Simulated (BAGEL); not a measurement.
**HF/3-21G (density fitting with qzvpp-jkfit) run of CH5BOS (SMILES CB(O)S)**

Aim: the vertical ionisation energy of CH5BOS at HF/3-21G (density fitting with qzvpp-jkfit), from 2 runs. 

The calculation is run with BAGEL 1.2.2.

2 further runs of the same task are left out: 2 set aside as unsound or not needed. Runs told in other sessions of the task aren't counted.

### Step 1. The structure to begin with

CH5BOS has 9 atoms, charge 0, and is taken as a singlet. SMILES: `CB(O)S`. Geometry: relaxed at PBE0-D4/def2-TZVP. This is one conformer, not always the lowest.

Bond lengths: C1–B2 1.565 Å, B2–O3 1.359 Å, B2–S4 1.829 Å, C1–H5 1.094 Å, C1–H6 1.094 Å, C1–H7 1.091 Å, O3–H8 0.961 Å, S4–H9 1.341 Å. Some angles: C1–B2–O3 119.2°, C1–B2–S4 122.6°, O3–B2–S4 118.2°, B2–C1–H5 110.8°, B2–C1–H6 111.3°, B2–C1–H7 111.4°, B2–O3–H8 115.1°, B2–S4–H9 96.8°, H5–C1–H6 106.5°, H5–C1–H7 108.2°.

### Step 2. A single-point energy at HF/3-21G (density fitting with qzvpp-jkfit)

hf.json reads:

```json
{ "bagel" : [

{
  "title" : "molecule",
  "basis" : "3-21g",
  "df_basis" : "qzvpp-jkfit",
  "angstrom" : true,
  "geometry" : [
    { "atom" : "C", "xyz" : [    0.224800,    0.856400,   -0.670900 ] },
    { "atom" : "B", "xyz" : [    0.093000,   -0.475100,    0.140200 ] },
    { "atom" : "O", "xyz" : [    0.880000,   -1.532500,   -0.190400 ] },
    { "atom" : "S", "xyz" : [   -1.087500,   -0.675400,    1.523100 ] },
    { "atom" : "H", "xyz" : [   -0.716500,    1.100800,   -1.172700 ] },
    { "atom" : "H", "xyz" : [    0.454400,    1.700400,   -0.014200 ] },
    { "atom" : "H", "xyz" : [    1.007400,    0.785600,   -1.428400 ] },
    { "atom" : "H", "xyz" : [    0.748400,   -2.320800,    0.342500 ] },
    { "atom" : "H", "xyz" : [   -1.604000,    0.560600,    1.470800 ] }
  ]
},
{
  "title" : "hf"
},
{
  "title" : "print",
  "file" : "orbitals.molden",
  "orbitals" : true
}

]}
```

Started as:

```console
$ BAGEL_NUM_THREADS=1 BAGEL hf.json > hf.out
```

The log of the run:

```text
* using 1 threads per process

  ===============================================================
  ===============================================================

  *** Geometry ***

  { "atom" : "C", "xyz" : [      0.424810,      1.618361,     -1.267817 ] },
  { "atom" : "B", "xyz" : [      0.175745,     -0.897809,      0.264940 ] },
  { "atom" : "O", "xyz" : [      1.662959,     -2.896005,     -0.359804 ] },
  { "atom" : "S", "xyz" : [     -2.055077,     -1.276321,      2.878242 ] },
  { "atom" : "H", "xyz" : [     -1.353989,      2.080211,     -2.216082 ] },
  { "atom" : "H", "xyz" : [      0.858692,      3.213290,     -0.026834 ] },
  { "atom" : "H", "xyz" : [      1.903710,      1.484569,     -2.699285 ] },
  { "atom" : "H", "xyz" : [      1.414271,     -4.385676,      0.647231 ] },
  { "atom" : "H", "xyz" : [     -3.031121,      1.059380,      2.779409 ] },

  Number of auxiliary basis functions:      445

  Since a DF basis is specified, we compute 2- and 3-index integrals:
    o Being stored without compression. Storage requirement is 0.009 GB

  Number of basis functions:       50
  Number of electrons      :       40

    * METHOD: MOLECULE                             0.12

  *** RHF ***

  === Nuclear Repulsion ===
   146.0155986182

      * DIIS with orbital gradients will be used.

  === RHF iteration (3-21g) ===
      0       -535.07598207          0.02500658           0.02
      1       -535.17396384          0.01330307           0.02
      2       -535.20113525          0.00193398           0.02
      3       -535.20216515          0.00045962           0.02
      4       -535.20222989          0.00008528           0.03
      5       -535.20223414          0.00001810           0.03
      6       -535.20223436          0.00000661           0.03
      7       -535.20223439          0.00000210           0.03
      8       -535.20223439          0.00000048           0.03
      9       -535.20223439          0.00000024           0.03
     10       -535.20223439          0.00000006           0.02
     11       -535.20223439          0.00000002           0.03
     12       -535.20223439          0.00000001           0.03
    * SCF iteration converged.

    * Permanent dipole moment:
           (    0.025794,    -0.219445,     0.088118) a.u.

    * METHOD: HF                                   0.42

    * METHOD: PRINT                                0.01

  ===============================================================
```

Run time: 0.69 s. Hardware: 1 thread of Arm Neoverse V2, shared host.

### Step 3. The doublet cation

job.json reads:

```json
{ "bagel" : [

{
  "title" : "molecule",
  "basis" : "3-21g",
  "df_basis" : "qzvpp-jkfit",
  "angstrom" : true,
  "geometry" : [
    { "atom" : "C", "xyz" : [       0.224800,       0.856400,      -0.670900 ] },
    { "atom" : "B", "xyz" : [       0.093000,      -0.475100,       0.140200 ] },
    { "atom" : "O", "xyz" : [       0.880000,      -1.532500,      -0.190400 ] },
    { "atom" : "S", "xyz" : [      -1.087500,      -0.675400,       1.523100 ] },
    { "atom" : "H", "xyz" : [      -0.716500,       1.100800,      -1.172700 ] },
    { "atom" : "H", "xyz" : [       0.454400,       1.700400,      -0.014200 ] },
    { "atom" : "H", "xyz" : [       1.007400,       0.785600,      -1.428400 ] },
    { "atom" : "H", "xyz" : [       0.748400,      -2.320800,       0.342500 ] },
    { "atom" : "H", "xyz" : [      -1.604000,       0.560600,       1.470800 ] }
  ]
},

{
  "title" : "uhf",
  "charge" : 1,
  "nopen" : 1
},

{
  "title" : "print",
  "file" : "orbitals.molden",
  "orbitals" : true
}

]}
```

Started as:

```console
$ BAGEL_NUM_THREADS=1 BAGEL job.json > job.out
```

The log of the run:

```text
* using 1 threads per process

  ===============================================================
  ===============================================================

  *** Geometry ***

  { "atom" : "C", "xyz" : [      0.424810,      1.618361,     -1.267817 ] },
  { "atom" : "B", "xyz" : [      0.175745,     -0.897809,      0.264940 ] },
  { "atom" : "O", "xyz" : [      1.662959,     -2.896005,     -0.359804 ] },
  { "atom" : "S", "xyz" : [     -2.055077,     -1.276321,      2.878242 ] },
  { "atom" : "H", "xyz" : [     -1.353989,      2.080211,     -2.216082 ] },
  { "atom" : "H", "xyz" : [      0.858692,      3.213290,     -0.026834 ] },
  { "atom" : "H", "xyz" : [      1.903710,      1.484569,     -2.699285 ] },
  { "atom" : "H", "xyz" : [      1.414271,     -4.385676,      0.647231 ] },
  { "atom" : "H", "xyz" : [     -3.031121,      1.059380,      2.779409 ] },

  Number of auxiliary basis functions:      445

  Since a DF basis is specified, we compute 2- and 3-index integrals:
    o Being stored without compression. Storage requirement is 0.009 GB

  Number of basis functions:       50
  Number of electrons      :       40

    * METHOD: MOLECULE                             0.13

  *** Open-shell HF ***

  === Nuclear Repulsion ===
   146.0155986182

      * DIIS with orbital gradients will be used.

  === UHF iteration (3-21g) ===
      0       -534.69433574          0.05230541           0.05
      1       -534.80865839          0.03316330           0.05
      2       -534.83550740          0.02264448           0.05
      3       -534.85441119          0.00117112           0.05
      4       -534.85468439          0.00044034           0.05
      5       -534.85473719          0.00008624           0.05
      6       -534.85475356          0.00002134           0.05
      7       -534.85475898          0.00000805           0.05
      8       -534.85476098          0.00000579           0.05
      9       -534.85476220          0.00000435           0.05
     10       -534.85476286          0.00000259           0.05
     11       -534.85476283          0.00000124           0.05
     12       -534.85476286          0.00000077           0.05
     13       -534.85476287          0.00000059           0.05
     14       -534.85476288          0.00000040           0.05
     15       -534.85476288          0.00000022           0.05
     16       -534.85476288          0.00000012           0.05
     17       -534.85476288          0.00000008           0.05
     18       -534.85476288          0.00000005           0.05
     19       -534.85476288          0.00000003           0.05
     20       -534.85476288          0.00000002           0.05
     21       -534.85476288          0.00000001           0.05
     22       -534.85476288          0.00000001           0.05
    * SCF iteration converged.

    * S^2 (UHF) is 0.7574

    * Permanent dipole moment:
           (    1.106120,    -0.138813,    -1.126831) a.u.

    * METHOD: UHF                                  1.19

    * METHOD: PRINT                                0.01

  ===============================================================
```

It took 1.5 s on 1 thread of Arm Neoverse V2, shared host.

### Step 4. What came out

Level: HF/3-21G (density fitting with qzvpp-jkfit).

| quantity | value |
| --- | --- |
| singlet CH5BOS: total energy | -535.20223 Eh |
| singlet CH5BOS: dipole moment | 0.60 D |
| singlet CH5BOS: HOMO energy | -10.65 eV |
| singlet CH5BOS: LUMO energy | 4.59 eV |
| singlet CH5BOS: HOMO–LUMO gap | 15.24 eV |
| doublet cation: total energy | -534.85476 Eh |
| doublet cation: ⟨S²⟩ | 0.757 |
| vertical ionisation energy (to the doublet cation) | 9.455 eV |

In words: The vertical ionisation energy comes to 9.46 eV (912 kJ/mol). −ε(HOMO) before ionisation, 10.65 eV, is 1.20 eV above this ionisation energy.
